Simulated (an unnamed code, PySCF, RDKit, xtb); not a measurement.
**SnSi3H9Cl: which of the isomers drawn lies lowest?**

Which of a sample of isomers of SnSi3H9Cl is the most stable in the gas at 298.15 K, and what are its properties? The sample is small against all isomers, and the most stable one of this formula need not be in it. One structure proposed beforehand is put among the starts (marked given), to see whether the search confirms or beats it.

The funnel: GFN2-xTB relaxations, single points with a density functional, relaxations at PBE0-D4/def2-SVP, harmonic vibrations (at GFN2-xTB), and a last energy at a higher level. All values are calculated.

**1. Possible bonding patterns**

Isomers were drawn by moving bonds and hydrogen atoms under normal valences; this is a sample, not all of them. O–O, O–halogen and N–halogen bonds and N–N–N chains are not drawn. That gives 12 candidates. 1 further drawn pattern joined in a later round (c138).

```tsv
label	SMILES	spin
c155	[SiH3][Si@@H](Cl)[SiH2][SnH3]	singlet
c270	[SiH3][SnH2][SiH2][SiH2]Cl	singlet
c296	[SiH3][SnH]([SiH3])[SiH2]Cl	singlet
c308	[SiH3][SiH2][Si@H](Cl)[SnH3]	singlet
c423	[SiH3][SiH]([SiH3])[SnH2][Cl]	singlet
c481	[SiH3][Si@@H]([SnH3])[SiH2]Cl	singlet
c577	Cl[SiH2][SiH2][SiH2][SnH3]	singlet
c653	[SiH3][SnH2][Si@H]([SiH3])Cl	singlet
c815	[SiH3][SiH2][SnH2][SiH2]Cl	singlet
c857	[SiH3][Sn]([SiH3])([SiH3])[Cl]	singlet
c960	[SiH3][SiH2][Sn@H]([SiH3])[Cl]	singlet
c999	[SiH3][SiH2][SiH2][SnH2][Cl]	singlet
```

Candidates are built by distance geometry, with a force field where one applies, in up to four conformers (letters a to d).

**2. Cheap relaxation of all starts**

All 36 starts are relaxed the same way. One of them, c577b (drawn by moving bonds, embedded by distance geometry and UFF), in full:

File start.xyz:

```xyz
14
c577b
Cl    -2.767237     1.812982    -0.633226
Si    -3.132507     0.664433     1.098504
Si    -1.966130    -1.202251     1.029487
Si     0.186930    -0.765570     1.354782
Sn     1.025011     0.796338    -0.448763
H     -2.821382     1.351348     2.353416
H     -4.648067     0.237082     1.142547
H     -2.093108    -1.859107    -0.270090
H     -2.435906    -2.171609     2.069752
H      0.343115    -0.089802     2.697593
H      0.966028    -2.002561     1.391152
H      0.290856     2.337776    -0.224764
H      2.783070     0.874057    -0.326064
H      0.524142     0.096241    -1.981229
```

The run is started by

```sh
$ xtb start.xyz --gfn 2 --opt
```

What it wrote (excerpt; [...] marks lines left out):

```text
* xtb version 6.7.1
[...]
          :  # basis functions                  59          :
[...]
          :  # electrons                        32          :
[...]
          :  Hamiltonian                  GFN2-xTB          :
[...]
          :  net charge                          0          :
          :  unpaired electrons                  0          :
[...]
   *** convergence criteria satisfied after 17 iterations ***
[...]
   *** GEOMETRY OPTIMIZATION CONVERGED AFTER 50 ITERATIONS ***
[...]
   *** convergence criteria satisfied after 3 iterations ***
[...]
         ::                     SUMMARY                     ::
         :::::::::::::::::::::::::::::::::::::::::::::::::::::
         :: total energy             -16.439768447470 Eh    ::
         :: gradient norm              0.000738884316 Eh/a0 ::
         :: HOMO-LUMO gap              3.697591352434 eV    ::
         ::.................................................::
         :: SCC energy               -16.527816188645 Eh    ::
         :: -> isotropic ES            0.033518500707 Eh    ::
         :: -> anisotropic ES         -0.002005746528 Eh    ::
         :: -> anisotropic XC          0.003168660122 Eh    ::
         :: -> dispersion             -0.013410410631 Eh    ::
         :: repulsion energy           0.088047741175 Eh    ::
         :: add. restraining           0.000000000000 Eh    ::
         :: total charge               0.000000000000 e     ::
         :::::::::::::::::::::::::::::::::::::::::::::::::::::
[...]
        16        2.0000           -0.3747381             -10.1971 (HOMO)
        17                         -0.2388541              -6.4996 (LUMO)
[...]
     #   Z          covCN         q      C6AA      α(0)
     1  17          0.818    -0.290   108.328    15.922
     2  14          3.581     0.412   100.607    19.283
     3  14          3.712     0.306   102.019    19.341
     4  14          3.716     0.372   100.303    19.176
     5  50          3.750    -0.045   338.396    33.548
     6   1          0.918    -0.092     5.276     3.593
     7   1          0.919    -0.081     4.956     3.482
     8   1          0.916    -0.112     5.995     3.830
     9   1          0.917    -0.133     6.883     4.103
    10   1          0.918    -0.105     5.759     3.753
    11   1          0.918    -0.092     5.294     3.598
    12   1          0.932    -0.035     3.740     3.024
    13   1          0.931    -0.054     4.196     3.203
    14   1          0.932    -0.051     4.113     3.171
[...]
     #   Z sym  total        # sym  WBO       # sym  WBO       # sym  WBO
 ---------------------------------------------------------------------------
     1  17      1.155 --     2      1.050
     2  14      3.793 --     1      1.050     6      0.894     7      0.894
                             3      0.838
     3  14      3.660 --     9      0.895     8      0.894     4      0.862
                             2      0.838
     4  14      3.574 --    10      0.901    11      0.900     3      0.862
                             5      0.539
     5  50      2.993 --    14      0.799    13      0.796    12      0.794
                             4      0.539
     6   1      0.991 --     2      0.894
     7   1      0.993 --     2      0.894
     8   1      0.987 --     3      0.894
     9   1      0.978 --     3      0.895
[...]
molecular dipole:
                 x           y           z       tot (Debye)
 q only:       -0.688      -1.228       0.925
   full:       -1.148      -1.081       1.128       4.927
molecular quadrupole (traceless):
[...]
          | TOTAL ENERGY              -16.439768447470 Eh   |
          | GRADIENT NORM               0.000738884316 Eh/α |
          | HOMO-LUMO GAP               3.697591352434 eV   |
           -------------------------------------------------
[...]
```

**3. The minima found**

36 of the 36 relaxations converged; the search merged 2 into others by its test of bonds and energy. 34 distinct structures remain, the lowest 22 here:

```tsv
label	start	SMILES after	spin	energy (kcal/mol)
c296a	drawn	[SiH3][SnH]([SiH3])[SiH2]Cl	singlet	0.0
c857a	given	[SiH3][Sn]([SiH3])([SiH3])[Cl]	singlet	0.2
c296b	drawn	[SiH3][SnH]([SiH3])[SiH2]Cl	singlet	0.3
c960c	drawn	[SiH3][SiH2][Sn@H]([SiH3])[Cl]	singlet	10.8
c960a	drawn	[SiH3][SiH2][Sn@H]([SiH3])[Cl]	singlet	10.8
c815a	drawn	[SiH3][SiH2][SnH2][SiH2]Cl	singlet	13.5
c270a	drawn	[SiH3][SnH2][SiH2][SiH2]Cl	singlet	13.6
c815c	drawn	[SiH3][SiH2][SnH2][SiH2]Cl	singlet	13.7
c653a	drawn	[SiH3][SnH2][Si@H]([SiH3])Cl	singlet	14.0
c270d	drawn	[SiH3][SnH2][SiH2][SiH2]Cl	singlet	14.1
c270c	drawn	[SiH3][SnH2][SiH2][SiH2]Cl	singlet	14.2
c270b	drawn	[SiH3][SnH2][SiH2][SiH2]Cl	singlet	14.3
c815d	drawn	[SiH3][SiH2][SnH2][SiH2]Cl	singlet	14.3
c815b	drawn	[SiH3][SiH2][SnH2][SiH2]Cl	singlet	14.4
c653b	drawn	[SiH3][SnH2][Si@H]([SiH3])Cl	singlet	14.4
c423a	drawn	[SiH3][SiH]([SiH3])[SnH2][Cl]	singlet	27.1
c999a	drawn	[SiH3][SiH2][SiH2][SnH2][Cl]	singlet	27.1
c423b	drawn	[SiH3][SiH]([SiH3])[SnH2][Cl]	singlet	27.8
c577b	drawn	Cl[SiH2][SiH2][SiH2][SnH3]	singlet	28.9
c999c	drawn	[SiH3][SiH2][SiH2][SnH2][Cl]	singlet	29.0
c999b	drawn	[SiH3][SiH2][SiH2][SnH2][Cl]	singlet	29.0
c155b	drawn	[SiH3][Si@@H](Cl)[SiH2][SnH3]	singlet	29.1
```

**4. Screening with a density functional**

A choice of the minima (the low ones first, few conformers of a pattern, up to a cap) and the lowest that fell apart get a single point at r2SCAN-D4/def2-SVP on the tight-binding geometry, and one at HF/STO-3G for comparison. Some singlets are also tried as triplets at the same geometry (label ending in t). Within 30 kcal/mol but not screened, among others: c270c, c270b, c815d, c815b, c653b, c423a, c999a, c423b, c577b, c999c and 8 more. The first, c857a:

File input.yaml:

```yaml
crystal:
  periodic: [false, false, false]
  atoms:
    - {symbol: Cl, position_ang: [1.036472, 2.148465, -1.210275]}
    - {symbol: Si, position_ang: [-2.368044, 0.983487, 0.074243]}
    - {symbol: Si, position_ang: [1.532661, 0.213207, 2.046619]}
    - {symbol: Si, position_ang: [0.642475, -1.594714, -1.891599]}
    - {symbol: Sn, position_ang: [0.107724, 0.227644, -0.123027]}
    - {symbol: H, position_ang: [-2.497382, 2.187766, 0.888805]}
    - {symbol: H, position_ang: [-3.133706, -0.083795, 0.719424]}
    - {symbol: H, position_ang: [-2.954216, 1.228529, -1.239939]}
    - {symbol: H, position_ang: [2.953198, 0.059639, 1.746779]}
    - {symbol: H, position_ang: [1.336241, 1.433536, 2.823466]}
    - {symbol: H, position_ang: [1.118788, -0.921719, 2.872910]}
    - {symbol: H, position_ang: [0.146499, -2.881710, -1.402128]}
    - {symbol: H, position_ang: [2.080342, -1.718247, -2.111828]}
    - {symbol: H, position_ang: [-0.014152, -1.311188, -3.164551]}
basis:
  gaussian:
    orbitals: def2-SVP
hamiltonian:
  xc: {name: r2SCAN}
  dispersion: d4
scf:
  lower_state_search: "off"
output:
  orbitals: {seedname: orbitals}
```

The run is started by

```sh
$ dft run input.yaml --threads 2 --pin off --max-ram 6090MiB --events-out events.jsonl --progress --plain --runs-dir runs
```

What it wrote (excerpt; [...] marks lines left out):

```text
Warning: RAYON_NUM_THREADS=2 ignored (pool sized by the plan → 2); use --threads N
Functional definition: r2SCAN
  name "r2SCAN"
[...]
1596 factors; their error is unknown
[...]
mean field -42122.56075562 eV, -1547.9755560720 hartree, gradient 3.5e-6 eV, S^2 0.000000; 0 other end points of the search recorded, 0 dependent functions left out
reference -42122.56076950 eV, -1547.9755565820 hartree; 45, 45 occupied and 98, 98 virtual orbitals, 1596 factors
Total energy: -42122.66770104 eV, -1547.9794862436 hartree
Checks for a lower state left out: stability, starts, cluster_reference, orbital_swaps, neighbouring_geometries, increment
```

Wall time 2.9 s (2 threads of Arm Neoverse V2, shared host); peak memory 0.2 GiB.

Relative energies in kcal/mol, each column from its lowest structure that stays in one piece:

```tsv
label	SMILES	spin	GFN2-xTB	HF/STO-3G	r2SCAN-D4/def2-SVP
c857a	[SiH3][Sn]([SiH3])([SiH3])[Cl]	singlet	0.2	0.0	0.0
c296b	[SiH3][SnH]([SiH3])[SiH2]Cl	singlet	0.3	12.9	5.9
c296a	[SiH3][SnH]([SiH3])[SiH2]Cl	singlet	0.0	12.1	6.0
c960a	[SiH3][SiH2][Sn@H]([SiH3])[Cl]	singlet	10.8	18.8	10.0
c960c	[SiH3][SiH2][Sn@H]([SiH3])[Cl]	singlet	10.8	18.2	10.1
c270a	[SiH3][SnH2][SiH2][SiH2]Cl	singlet	13.6	20.0	10.7
c815a	[SiH3][SiH2][SnH2][SiH2]Cl	singlet	13.5	22.6	12.6
c270d	[SiH3][SnH2][SiH2][SiH2]Cl	singlet	14.1	22.6	12.7
c653a	[SiH3][SnH2][Si@H]([SiH3])Cl	singlet	14.0	22.2	13.5
c815c	[SiH3][SiH2][SnH2][SiH2]Cl	singlet	13.7	24.4	14.0
c857at	[SiH3][Sn]([SiH3])([SiH3])[Cl]	triplet	–	–	100.1
c296bt	[SiH3][SnH]([SiH3])[SiH2]Cl	triplet	–	–	121.2
```

**5. Third filter: density-functional geometries**

4 candidates are relaxed at PBE0-D4/def2-SVP (chosen among the lowest in one piece). The first, c857a:

File input.yaml:

```yaml
crystal:
  periodic: [false, false, false]
  atoms:
    - symbol: Cl
      position_ang: [1.036472, 2.148465, -1.210275]
    - symbol: Si
      position_ang: [-2.368044, 0.983487, 0.074243]
    - symbol: Si
      position_ang: [1.532661, 0.213207, 2.046619]
    - symbol: Si
      position_ang: [0.642475, -1.594714, -1.891599]
    - symbol: Sn
      position_ang: [0.107724, 0.227644, -0.123027]
    - symbol: H
      position_ang: [-2.497382, 2.187766, 0.888805]
    - symbol: H
      position_ang: [-3.133706, -0.083795, 0.719424]
    - symbol: H
      position_ang: [-2.954216, 1.228529, -1.239939]
    - symbol: H
      position_ang: [2.953198, 0.059639, 1.746779]
    - symbol: H
      position_ang: [1.336241, 1.433536, 2.823466]
    - symbol: H
      position_ang: [1.118788, -0.921719, 2.872910]
    - symbol: H
      position_ang: [0.146499, -2.881710, -1.402128]
    - symbol: H
      position_ang: [2.080342, -1.718247, -2.111828]
    - symbol: H
      position_ang: [-0.014152, -1.311188, -3.164551]
basis:
  gaussian:
    orbitals: def2-SVP
hamiltonian:
  xc: {name: PBE0}
  dispersion: d4
scf:
  lower_state_search: "off"
relax:
  f_tol: 0.006
```

The run is started by

```sh
$ dft run input.yaml --threads 2 --pin off --max-ram 6090MiB --events-out events.jsonl --progress --plain --runs-dir runs
```

What it wrote (excerpt; [...] marks lines left out):

```text
Warning: RAYON_NUM_THREADS=2 ignored (pool sized by the plan → 2); use --threads N
[...]
Functional definition: PBE0
  name "PBE0"
[...]
1551 factors; integrals over basis functions are off by at most 6.1e-4 eV
[...]
mean field -42109.26890390 eV, -1547.4870895305 hartree, gradient 8.1e-6 eV, S^2 0.000000; 0 other end points of the search recorded, 0 dependent functions left out
[...]
reference -42109.26894038 eV, -1547.4870908714 hartree; 45, 45 occupied and 98, 98 virtual orbitals, 1551 factors
relax step   1: F+E_penalty+E_count = -42109.63699608 eV  Δ(F+E_penalty+E_count) = +0.000e0 eV  max|allowed force component| = 6.569e-1 eV/Å  Δτ_max = 0.0000 Å  (13 SCF iters, accepted)
[...]
relax step   3: F+E_penalty+E_count = -42109.78037034 eV  Δ(F+E_penalty+E_count) = -7.688e-2 eV  max|allowed force component| = 2.129e-1 eV/Å  Δτ_max = 0.1253 Å  (17 SCF iters, accepted)
[...]
Atom 5 at    -2.449721     2.167276     0.928782 Å, force    -0.000580    -0.000144    -0.000138 eV/Å
Atom 6 at    -3.007792    -0.198206     0.757090 Å, force     0.000202     0.000401    -0.000132 eV/Å
Atom 7 at    -2.934524     1.178663    -1.251800 Å, force     0.000413    -0.000451     0.000177 eV/Å
Atom 8 at     2.936892     0.018267     1.716406 Å, force    -0.000472    -0.000224    -0.000283 eV/Å
Atom 9 at     1.272951     1.434546     2.808549 Å, force     0.000329    -0.000327     0.000301 eV/Å
Atom 10 at     0.986795    -0.984883     2.778253 Å, force     0.000165     0.000396    -0.000174 eV/Å
Atom 11 at     0.081232    -2.838336    -1.261288 Å, force    -0.000003     0.000513     0.000055 eV/Å
Atom 12 at     2.091410    -1.716257    -2.059142 Å, force    -0.000100    -0.000312    -0.000001 eV/Å
Atom 13 at    -0.057425    -1.295769    -3.142131 Å, force     0.000039    -0.000220     0.000013 eV/Å
Dipole moment:    -0.206927    -0.427453     0.242595 e Å
Checks for a lower state left out: stability, starts, cluster_reference, orbital_swaps, neighbouring_geometries, increment
```

Wall time 36 s (2 threads of Arm Neoverse V2, shared host); peak memory 0.35 GiB.

Energy change by step (eV): 0.0000, -0.0665, -0.1434, -0.1475, -0.1495, -0.1505, -0.1511, -0.1512, -0.1512.

After the run. Bond lengths: Cl1–Sn5 2.387 Å, Si2–Sn5 2.571 Å, Si3–Sn5 2.571 Å, Si4–Sn5 2.571 Å, Si2–H6 1.493 Å, Si2–H7 1.496 Å, Si2–H8 1.493 Å, Si3–H9 1.493 Å, Si3–H10 1.493 Å, Si3–H11 1.496 Å, Si4–H12 1.496 Å, Si4–H13 1.493 Å, Si4–H14 1.493 Å. Some angles: Cl1–Sn5–Si2 104.2°, Cl1–Sn5–Si3 104.2°, Cl1–Sn5–Si4 104.2°, Si2–Sn5–Si3 114.2°, Si2–Sn5–Si4 114.2°, Si3–Sn5–Si4 114.2°, Sn5–Si2–H6 109.7°, Sn5–Si2–H7 109.1°, Sn5–Si2–H8 109.7°, Sn5–Si3–H9 109.8°.

**6. Ranking at PBE0-D4/def2-SVP**

```tsv
label	spin	r2SCAN-D4/def2-SVP (kcal/mol)	PBE0-D4/def2-SVP, relaxed (kcal/mol)	time
c857a	singlet	0.0	0.0	36 s
c296a	singlet	6.0	2.0	43 s
c296b	singlet	5.9	2.1	65 s
c960a	singlet	10.0	4.8	2.2 min
```

c857a: Bond lengths: Cl1–Sn5 2.387 Å, Si2–Sn5 2.571 Å, Si3–Sn5 2.571 Å, Si4–Sn5 2.571 Å, Si2–H6 1.493 Å, Si2–H7 1.496 Å, Si2–H8 1.493 Å, Si3–H9 1.493 Å, Si3–H10 1.493 Å, Si3–H11 1.496 Å, Si4–H12 1.496 Å, Si4–H13 1.493 Å, Si4–H14 1.493 Å. Some angles: Cl1–Sn5–Si2 104.2°, Cl1–Sn5–Si3 104.2°, Cl1–Sn5–Si4 104.2°, Si2–Sn5–Si3 114.2°, Si2–Sn5–Si4 114.2°, Si3–Sn5–Si4 114.2°, Sn5–Si2–H6 109.7°, Sn5–Si2–H7 109.1°, Sn5–Si2–H8 109.7°, Sn5–Si3–H9 109.8°.

c296a: Bond lengths: Cl1–Si4 2.086 Å, Si2–Sn5 2.567 Å, Si3–Sn5 2.567 Å, Si4–Sn5 2.566 Å, Si2–H6 1.494 Å, Si2–H7 1.495 Å, Si2–H8 1.495 Å, Sn5–H9 1.717 Å, Si3–H10 1.495 Å, Si3–H11 1.494 Å, Si3–H12 1.495 Å, Si4–H13 1.493 Å, Si4–H14 1.493 Å. Some angles: Cl1–Si4–Sn5 104.7°, Si2–Sn5–Si3 110.3°, Si2–Sn5–Si4 106.0°, Si3–Sn5–Si4 106.1°, Cl1–Si4–H13 107.8°, Cl1–Si4–H14 107.8°, Sn5–Si4–H13 113.7°, Sn5–Si4–H14 113.8°, Si2–Sn5–H9 111.5°, Si3–Sn5–H9 111.5°.

c296b: Bond lengths: Cl1–Si4 2.086 Å, Si2–Sn5 2.568 Å, Si3–Sn5 2.568 Å, Si4–Sn5 2.568 Å, Si2–H6 1.495 Å, Si2–H7 1.495 Å, Si2–H8 1.495 Å, Sn5–H9 1.716 Å, Si3–H10 1.495 Å, Si3–H11 1.495 Å, Si3–H12 1.493 Å, Si4–H13 1.493 Å, Si4–H14 1.493 Å. Some angles: Cl1–Si4–Sn5 106.9°, Si2–Sn5–Si3 111.7°, Si2–Sn5–Si4 111.1°, Si3–Sn5–Si4 104.3°, Cl1–Si4–H13 107.6°, Cl1–Si4–H14 107.9°, Sn5–Si4–H13 111.4°, Sn5–Si4–H14 114.2°, Si2–Sn5–H9 110.2°, Si3–Sn5–H9 110.4°.

c960a: Bond lengths: Si2–Si3 2.345 Å, Cl1–Sn5 2.387 Å, Si3–Sn5 2.575 Å, Si4–Sn5 2.569 Å, Si2–H6 1.492 Å, Si2–H7 1.496 Å, Si2–H8 1.492 Å, Si3–H9 1.497 Å, Si3–H10 1.497 Å, Sn5–H11 1.717 Å, Si4–H12 1.495 Å, Si4–H13 1.493 Å, Si4–H14 1.493 Å. Some angles: Si2–Si3–Sn5 107.1°, Cl1–Sn5–Si3 102.1°, Cl1–Sn5–Si4 103.9°, Si3–Sn5–Si4 117.0°, Si2–Si3–H9 111.1°, Si2–Si3–H10 111.7°, Sn5–Si3–H9 108.9°, Sn5–Si3–H10 109.6°, Si3–Si2–H6 109.4°, Si3–Si2–H7 109.2°.

**7. Vibrations and thermal terms**

The lowest few go on as finalists. In this search the thermal terms come from GFN2-xTB at its own nearest minimum. The first, c857a:

File start.xyz:

```xyz
14
c857a
Cl     1.100914     2.275819    -1.289330
Si    -2.312907     0.943208     0.085026
Si     1.482469     0.194752     2.003570
Si     0.621719    -1.569865    -1.841132
Sn     0.174886     0.361684    -0.203955
H     -2.449721     2.167276     0.928782
H     -3.007792    -0.198206     0.757090
H     -2.934524     1.178663    -1.251800
H      2.936892     0.018267     1.716406
H      1.272951     1.434546     2.808549
H      0.986795    -0.984883     2.778253
H      0.081232    -2.838336    -1.261288
H      2.091410    -1.716257    -2.059142
H     -0.057425    -1.295769    -3.142131
```

The run is started by

```sh
$ xtb start.xyz --gfn 2 --ohess tight
```

What it wrote (excerpt; [...] marks lines left out):

```text
* xtb version 6.7.1
[...]
          :  # basis functions                  59          :
[...]
          :  # electrons                        32          :
[...]
          :  Hamiltonian                  GFN2-xTB          :
[...]
          :  net charge                          0          :
          :  unpaired electrons                  0          :
[...]
   *** convergence criteria satisfied after 15 iterations ***
[...]
   *** GEOMETRY OPTIMIZATION CONVERGED AFTER 15 ITERATIONS ***
[...]
   *** convergence criteria satisfied after 3 iterations ***
[...]
         ::                     SUMMARY                     ::
         :::::::::::::::::::::::::::::::::::::::::::::::::::::
         :: total energy             -16.485519639416 Eh    ::
         :: gradient norm              0.000101770551 Eh/a0 ::
         :: HOMO-LUMO gap              2.951839721963 eV    ::
         ::.................................................::
         :: SCC energy               -16.577689485971 Eh    ::
         :: -> isotropic ES            0.042188125902 Eh    ::
         :: -> anisotropic ES          0.004994435980 Eh    ::
         :: -> anisotropic XC          0.007154482235 Eh    ::
         :: -> dispersion             -0.012584289577 Eh    ::
         :: repulsion energy           0.092169846555 Eh    ::
         :: add. restraining           0.000000000000 Eh    ::
         :: total charge              -0.000000000000 e     ::
         :::::::::::::::::::::::::::::::::::::::::::::::::::::
[...]
        16        2.0000           -0.3637432              -9.8980 (HOMO)
        17                         -0.2552651              -6.9461 (LUMO)
[...]
molecular dipole:
                 x           y           z       tot (Debye)
 q only:       -0.691      -1.427       0.811
   full:       -0.577      -1.193       0.678       3.784
molecular quadrupole (traceless):
[...]
          | TOTAL ENERGY              -16.485519639422 Eh   |
          | TOTAL ENTHALPY            -16.399601326630 Eh   |
          | TOTAL FREE ENERGY         -16.455292700074 Eh   |
          | GRADIENT NORM               0.000101745652 Eh/α |
[...]
```

**8. Zero-point energy and free-energy terms**

As xtb prints them, at 298.15 K, with its own treatment of low modes:

```tsv
label	SMILES	spin	lowest mode (cm⁻¹)	zero-point (kcal/mol)	G − E (kcal/mol)
c857a	[SiH3][Sn]([SiH3])([SiH3])[Cl]	singlet	36	44.6	19.0
c296a	[SiH3][SnH]([SiH3])[SiH2]Cl	singlet	6i	45.1	19.0
c296b	[SiH3][SnH]([SiH3])[SiH2]Cl	singlet	10	45.1	19.4
c960a	[SiH3][SiH2][Sn@H]([SiH3])[Cl]	singlet	13	43.3	17.4
```

c296a keeps an imaginary mode, a small one that points to a nearly free motion; the harmonic terms are rough for it.

(Part 1 of 2 ends here.)
